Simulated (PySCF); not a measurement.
# CH4BBrS (SMILES CSBBr): levels of theory compared

Aim: a comparison of 6 runs (HF/3-21G, HF/cc-pVDZ, B3LYP/6-31G*, BP86/6-311G**, MP2/6-311G**) of CH4BBrS. The job is set up through a Python script.

The results are computed with PySCF 2.14.0.

### Step 1. The structure to begin with

The species is CH4BBrS (8 atoms), meant as a singlet with charge 0. As SMILES, `CSBBr`. Geometry: relaxed at GFN2-xTB. This is one conformer, not always the lowest.

Bond lengths: C1–S2 1.825 Å, S2–B3 1.764 Å, B3–Br4 1.871 Å, C1–H5 1.085 Å, C1–H6 1.084 Å, C1–H7 1.085 Å, B3–H8 1.170 Å. Angles: C1–S2–B3 103.0°, S2–B3–Br4 119.5°, S2–C1–H5 109.6°, S2–C1–H6 106.9°, S2–C1–H7 109.4°, S2–B3–H8 120.8°, Br4–B3–H8 119.7°, H5–C1–H6 110.1°, H5–C1–H7 110.6°, H6–C1–H7 110.1°.

### Step 2. Energy and gradient at HF/3-21G (run 1)

File start.xyz:

```xyz
8

C     -0.450750     1.163210     0.446140
S      0.809030     0.423270    -0.648050
B      0.499910    -1.307140    -0.495140
Br     1.552450    -2.520840    -1.454630
H     -0.325150     0.782760     1.453950
H     -0.291190     2.235630     0.429510
H     -1.439980     0.927010     0.069150
H     -0.354330    -1.703890     0.199070
```

File job.py:

```python
from pyscf import gto, scf

mol = gto.Mole()
mol.atom = 'start.xyz'
mol.max_memory = 1860
mol.basis = '3-21g'
mol.verbose = 4
mol.build()

hf = scf.RHF(mol)
hf.conv_tol = 1e-10
hf.kernel()
if not hf.converged:
    hf = hf.newton().run(hf.mo_coeff, hf.mo_occ)

e_tot = hf.e_tot
print('E = %.10f Eh' % e_tot)
grad = hf.nuc_grad_method().kernel()
dip = hf.dip_moment()
pop, q = hf.mulliken_pop()
```

The run is started by

```
OMP_NUM_THREADS=1 python job.py
```

The log of the run:

```text
PySCF version 2.14.0

[... 62 lines left out ...]
converged SCF energy = -3020.17007899666
[... 12 lines left out ...]
Dipole moment(X, Y, Z, Debye): -1.98876,  0.97687,  1.72112
[... 31 lines left out ...]
pop of  2 B 3pz           0.26813
pop of  3 Br 1s           1.99982
pop of  3 Br 2s           1.99679
pop of  3 Br 3s           2.00132
pop of  3 Br 4s           0.75956
pop of  3 Br 5s           1.24310
pop of  3 Br 2px          1.99663
pop of  3 Br 2py          1.99660
pop of  3 Br 2pz          1.99664
pop of  3 Br 3px          1.99103
pop of  3 Br 3py          1.99099
pop of  3 Br 3pz          1.99103
pop of  3 Br 4px          0.79081
pop of  3 Br 4py          0.79491
pop of  3 Br 4pz          0.78787
pop of  3 Br 5px          0.92787
pop of  3 Br 5py          0.85816
pop of  3 Br 5pz          0.95016
pop of  3 Br 3dxy         1.99883
pop of  3 Br 3dyz         1.99898
pop of  3 Br 3dz^2        1.99959
pop of  3 Br 3dxz         1.99911
pop of  3 Br 3dx2-y2      1.99894
pop of  4 H 1s            0.46623
pop of  4 H 2s            0.28051
pop of  5 H 1s            0.46459
pop of  5 H 2s            0.27130
pop of  6 H 1s            0.46620
pop of  6 H 2s            0.28032
pop of  7 H 1s            0.46265
pop of  7 H 2s            0.49768
 ** Mulliken atomic charges  **
charge of    0C =     -0.88307
charge of    1S =      0.15769
charge of    2B =     -0.01639
charge of    3Br =     -0.06874
charge of    4H =      0.25326
charge of    5H =      0.26411
charge of    6H =      0.25348
charge of    7H =      0.03968
```

Run time: 3.6 s. Hardware: 1 thread of Intel Xeon at 2.70GHz, shared host; peak memory 0.13 GiB.

### Step 3. Energy and forces at HF/cc-pVDZ (run 2)

File run.py:

```python
from pyscf import gto, scf

molecule = gto.M(
    atom='''
C       -0.450750       1.163210       0.446140
S        0.809030       0.423270      -0.648050
B        0.499910      -1.307140      -0.495140
Br       1.552450      -2.520840      -1.454630
H       -0.325150       0.782760       1.453950
H       -0.291190       2.235630       0.429510
H       -1.439980       0.927010       0.069150
H       -0.354330      -1.703890       0.199070
''',
    max_memory=1860,
    spin=0,
    basis='cc-pvdz',
    verbose=3,
)

calc0 = scf.RHF(molecule)
calc0.conv_tol = 1e-10
calc0.kernel()
if not calc0.converged:
    calc0 = calc0.newton().run(calc0.mo_coeff, calc0.mo_occ)

e_final = calc0.e_tot
print('E = %.10f Eh' % e_final)
grad = calc0.nuc_grad_method().kernel()
dip = calc0.dip_moment()
pop, q = calc0.mulliken_pop()
```

The run is started by

```
OMP_NUM_THREADS=1 python run.py
```

The log of the run:

```text
converged SCF energy = -3034.86013196318
E = -3034.8601319632 Eh
--------------- RHF gradients ---------------
         x                y                z
0 C    -0.0015636262     0.0039996754     0.0017926238
1 S    -0.0043799734    -0.0120102684     0.0028147840
2 B     0.0078163558    -0.0100790351    -0.0071522588
3 Br    -0.0138042000     0.0175197079     0.0126491459
4 H     0.0010661549    -0.0010705778    -0.0024677726
5 H     0.0004588452    -0.0022566252    -0.0005820747
6 H     0.0025316373    -0.0013200013    -0.0007720555
7 H     0.0078748064     0.0052171245    -0.0062823921
----------------------------------------------
Dipole moment(X, Y, Z, Debye): -1.72341,  1.29693,  1.51938
 ** Mulliken pop  **
pop of  0 C 1s            2.00459
pop of  0 C 2s            0.64751
pop of  0 C 3s            0.47087
pop of  0 C 2px           0.65014
pop of  0 C 2py           0.68651
pop of  0 C 2pz           0.66468
pop of  0 C 3px           0.31248
pop of  0 C 3py           0.33700
pop of  0 C 3pz           0.31739
pop of  0 C 3dxy          0.00748
pop of  0 C 3dyz          0.00771
pop of  0 C 3dz^2         0.01450
pop of  0 C 3dxz          0.01221
pop of  0 C 3dx2-y2       0.01535
pop of  1 S 1s            2.00008
pop of  1 S 2s            2.01399
pop of  1 S 3s            0.88323
pop of  1 S 4s            0.88831
pop of  1 S 2px           2.00004
pop of  1 S 2py           2.00017
pop of  1 S 2pz           2.00000
pop of  1 S 3px           0.79600
pop of  1 S 3py           0.73801
pop of  1 S 3pz           0.81484
pop of  1 S 4px           0.66690
pop of  1 S 4py           0.46331
pop of  1 S 4pz           0.71622
pop of  1 S 3dxy          0.01939
pop of  1 S 3dyz          0.01532
pop of  1 S 3dz^2         0.01208
pop of  1 S 3dxz          0.02193
pop of  1 S 3dx2-y2       0.02748
pop of  2 B 1s            2.00310
pop of  2 B 2s            0.63285
pop of  2 B 3s            0.26960
pop of  2 B 2px           0.46182
pop of  2 B 2py           0.62550
pop of  2 B 2pz           0.37517
pop of  2 B 3px           0.11767
pop of  2 B 3py           0.05553
pop of  2 B 3pz           0.12260
pop of  2 B 3dxy          0.03918
pop of  2 B 3dyz          0.03820
pop of  2 B 3dz^2         0.01876
pop of  2 B 3dxz          0.01650
pop of  2 B 3dx2-y2       0.03721
pop of  3 Br 1s           2.00001
pop of  3 Br 2s           2.00066
pop of  3 Br 3s           2.01377
pop of  3 Br 4s           0.99553
pop of  3 Br 5s           0.89894
pop of  3 Br 2px          2.00000
pop of  3 Br 2py          2.00000
pop of  3 Br 2pz          2.00000
pop of  3 Br 3px          2.00009
pop of  3 Br 3py          2.00013
pop of  3 Br 3pz          2.00008
pop of  3 Br 4px          0.89454
pop of  3 Br 4py          0.88911
pop of  3 Br 4pz          0.89497
pop of  3 Br 5px          0.84693
pop of  3 Br 5py          0.82629
pop of  3 Br 5pz          0.86113
pop of  3 Br 3dxy         1.99352
pop of  3 Br 3dyz         1.99350
pop of  3 Br 3dz^2        1.99340
pop of  3 Br 3dxz         1.99351
pop of  3 Br 3dx2-y2      1.99352
pop of  3 Br 4dxy         0.01668
pop of  3 Br 4dyz         0.01538
pop of  3 Br 4dz^2        0.00970
pop of  3 Br 4dxz         0.01264
pop of  3 Br 4dx2-y2      0.01054
pop of  4 H 1s            0.74838
pop of  4 H 2s            0.14238
pop of  4 H 2px           0.00496
pop of  4 H 2py           0.00711
pop of  4 H 2pz           0.01983
pop of  5 H 1s            0.74811
pop of  5 H 2s            0.14408
pop of  5 H 2px           0.00499
pop of  5 H 2py           0.02200
pop of  5 H 2pz           0.00489
pop of  6 H 1s            0.74842
pop of  6 H 2s            0.14201
pop of  6 H 2px           0.01914
pop of  6 H 2py           0.00584
pop of  6 H 2pz           0.00688
pop of  7 H 1s            0.76464
pop of  7 H 2s            0.25413
pop of  7 H 2px           0.00864
pop of  7 H 2py           0.00350
pop of  7 H 2pz           0.00607
 ** Mulliken atomic charges  **
charge of    0C =     -0.14843
charge of    1S =     -0.07730
charge of    2B =      0.18631
charge of    3Br =     -0.15456
charge of    4H =      0.07733
charge of    5H =      0.07593
charge of    6H =      0.07770
charge of    7H =     -0.03699
```

Run time: 18 s. Hardware: 1 thread of Intel Xeon at 2.70GHz, shared host; peak memory 0.19 GiB.

Runs 3 to 5 aren't shown in full; the table further down has their settings and results.

### Step 4. Energy and forces at MP2/6-311G(d,p) (run 6)

File input.xyz:

```xyz
8
CH4BBrS
C     -0.450750     1.163210     0.446140
S      0.809030     0.423270    -0.648050
B      0.499910    -1.307140    -0.495140
Br     1.552450    -2.520840    -1.454630
H     -0.325150     0.782760     1.453950
H     -0.291190     2.235630     0.429510
H     -1.439980     0.927010     0.069150
H     -0.354330    -1.703890     0.199070
```

File input.py:

```python
from pyscf import gto, scf, mp

mol = gto.Mole()
mol.atom = 'input.xyz'
mol.verbose = 4
mol.basis = '6-311g**'
mol.max_memory = 1860
mol.build()

calc0 = scf.RHF(mol)
calc0.conv_tol = 1e-10
calc0.kernel()
if not calc0.converged:
    calc0 = calc0.newton().run(calc0.mo_coeff, calc0.mo_occ)

pt = mp.MP2(calc0, frozen=16).run()
energy = pt.e_tot
print('E = %.10f Eh' % energy)
grad = pt.nuc_grad_method().kernel()
dip = calc0.dip_moment()
pop, q = calc0.mulliken_pop()
```

The run is started by

```
OMP_NUM_THREADS=1 python input.py
```

The log of the run:

```text
PySCF version 2.14.0

[... 66 lines left out ...]
converged SCF energy = -3034.85913215717
[... 17 lines left out ...]
Dipole moment(X, Y, Z, Debye): -1.85801,  1.30677,  1.62979
[... 100 lines left out ...]
pop of  3 Br 4dxz         0.42784
pop of  3 Br 4dx2-y2      0.42783
pop of  3 Br 5dxy         0.02800
pop of  3 Br 5dyz         0.02689
pop of  3 Br 5dz^2        0.02216
pop of  3 Br 5dxz         0.02439
pop of  3 Br 5dx2-y2      0.02328
pop of  4 H 1s            0.26642
pop of  4 H 2s            0.50181
pop of  4 H 3s            0.06966
pop of  4 H 2px           0.00408
pop of  4 H 2py           0.00553
pop of  4 H 2pz           0.01584
pop of  5 H 1s            0.26551
pop of  5 H 2s            0.50081
pop of  5 H 3s            0.07203
pop of  5 H 2px           0.00416
pop of  5 H 2py           0.01743
pop of  5 H 2pz           0.00404
pop of  6 H 1s            0.26646
pop of  6 H 2s            0.50156
pop of  6 H 3s            0.06939
pop of  6 H 2px           0.01542
pop of  6 H 2py           0.00455
pop of  6 H 2pz           0.00543
pop of  7 H 1s            0.26086
pop of  7 H 2s            0.59306
pop of  7 H 3s            0.10198
pop of  7 H 2px           0.00866
pop of  7 H 2py           0.00353
pop of  7 H 2pz           0.00601
 ** Mulliken atomic charges  **
charge of    0C =     -0.39663
charge of    1S =      0.03276
charge of    2B =      0.06728
charge of    3Br =     -0.13920
charge of    4H =      0.13665
charge of    5H =      0.13603
charge of    6H =      0.13719
charge of    7H =      0.02591
```

Wall time 47 s (1 thread of Intel Xeon at 2.70GHz, shared host); peak memory 1.9 GiB.

### Step 5. All runs side by side

```csv
run,level,integration grid,Cartesian functions,energy (Eh),dipole moment (D) of the reference,HOMO energy (eV),LUMO energy (eV),wall time
1,HF/3-21G,–,no,-3020.170079,2.81,-10.27,2.31,3.6 s
2,HF/cc-pVDZ,–,no,-3034.860132,2.64,-10.16,2.44,18 s
3,B3LYP/6-31G* (spherical functions),5,no,-3037.484225,2.57,-7.27,-1.19,46 s
4,B3LYP/6-31G* (Cartesian functions),5,yes,-3037.496781,2.57,-7.27,-1.20,45 s
5,BP86/6-311G**,5,no,-3038.067416,2.43,-6.59,-2.21,72 s
6,MP2/6-311G**,–,no,-3035.512423,2.80,-10.23,2.25,47 s
```

### Step 6. Results

| quantity | value |
| --- | --- |
| run 6: total energy | -3035.51242 Eh |
| run 6: dipole moment (Hartree–Fock density) | 2.80 D |
| run 6: HOMO energy (Hartree–Fock orbitals) | -10.23 eV |
| run 6: LUMO energy (Hartree–Fock orbitals) | 2.25 eV |
| run 6: HOMO–LUMO gap (Hartree–Fock orbitals) | 12.48 eV |
| run 6: correlation energy (16 core orbitals frozen) | -653.3 mEh |
| run 6: largest force on an atom | 0.873 eV/Å |

What this shows: Over runs 1, 2, 3, 4, 5 the dipole moment (its size) runs from 2.43 D (BP86/6-311G**) to 2.81 D (HF/3-21G). The two ends differ in method and basis. Over runs 1, 2, 3, 4, 5 the HOMO–LUMO gap runs from 4.38 eV (BP86/6-311G**) to 12.60 eV (HF/cc-pVDZ). Totals of different functionals can't be ranked against each other. All runs together took 3.8 min, the longest 72 s.
